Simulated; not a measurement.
# GdVO4: the cost of one run

Computed with an electronic-structure code (DFT PBE, scalar-relativistic, plane waves, PAW, unless a step's input says otherwise).

### 1 The starting structure

Symmetry: I4_1/amd, No. 141, tetragonal system. Conventional cell: a = 7.278 Å, b = 7.278 Å, c = 6.370 Å, α = 90.00°, β = 90.00°, γ = 90.00°. Gd (site symmetry -4m2) is surrounded by 8 O at 2.37 to 2.47 Å. V (site symmetry -4m2) has 4 O at 1.72 Å as nearest neighbours. O (site symmetry m) has 1 V at 1.72 Å and 2 Gd at 2.37 to 2.47 Å as nearest neighbours.

Coordinates:

```
CELL_PARAMETERS angstrom
-3.63900 3.63900 3.18510
3.63900 -3.63900 3.18510
3.63900 3.63900 -3.18510
ATOMIC_POSITIONS crystal
Gd 0.00000 0.00000 0.00000
Gd 0.75000 0.25000 0.50000
V 0.50000 0.50000 0.00000
V 0.25000 0.75000 0.50000
O 0.51023 0.32799 0.18224
O 0.07799 0.39576 0.31776
O 0.14576 0.32799 0.81776
O 0.07799 0.76023 0.68224
O 0.23977 0.92201 0.31776
O 0.67201 0.48977 0.81776
O 0.60424 0.92201 0.68224
O 0.67201 0.85424 0.18224
```

An earlier run at PBE left this cell at 14.059 Å³/atom and 0.01 GPa (6×6×6 mesh).

### 2 Antiferromagnetic, in the cell as typed

input.yaml

```yaml
crystal:
  lattice:
    - [-3.6389988593, 3.6389988593, 3.1851015112]
    - [3.6389988593, -3.6389988593, 3.1851015112]
    - [3.6389988593, 3.6389988593, -3.1851015112]
  atoms:
    - { symbol: Gd, position: [0.0, 0.0, 0.0], spin: 7.0 }
    - { symbol: Gd, position: [0.75, 0.25, 0.5], spin: -7.0 }
    - { symbol: V, position: [0.5, 0.5, 0.0] }
    - { symbol: V, position: [0.25, 0.75, 0.5] }
    - { symbol: O, position: [0.5102291153, 0.3279938461, 0.1822352692] }
    - { symbol: O, position: [0.0779938461, 0.395758577, 0.3177647308] }
    - { symbol: O, position: [0.145758577, 0.3279938461, 0.8177647308] }
    - { symbol: O, position: [0.0779938461, 0.7602291153, 0.6822352692] }
    - { symbol: O, position: [0.2397708847, 0.9220061539, 0.3177647308] }
    - { symbol: O, position: [0.6720061539, 0.4897708847, 0.8177647308] }
    - { symbol: O, position: [0.604241423, 0.9220061539, 0.6822352692] }
    - { symbol: O, position: [0.6720061539, 0.854241423, 0.1822352692] }
basis:
  ecutwfc: 420
  ecutrho_ratio: 4
kpoints:
  mp_grid: { grid: [6, 6, 6] }
hamiltonian:
  xc: pbe
scf:
  occupations: { method: gaussian, width: 0.05 }
  lower_state_search: "off"
output:
  forces: true
  stress: true
  eigenvalues: true
  populations: true
magnetization:
  spin_polarized: true
```

The run is started by

```bash
> dft run input.yaml --threads 4 --pin off --max-ram 10240MiB --backend cpu --events-out ev --progress --plain --runs-dir out
```

What time and memory should one allow on 4 threads of Intel Xeon Platinum 8259CL at 2.50GHz (Skylake/Cascade Lake), shared host?

About 46 s, with a peak of 1 GiB.
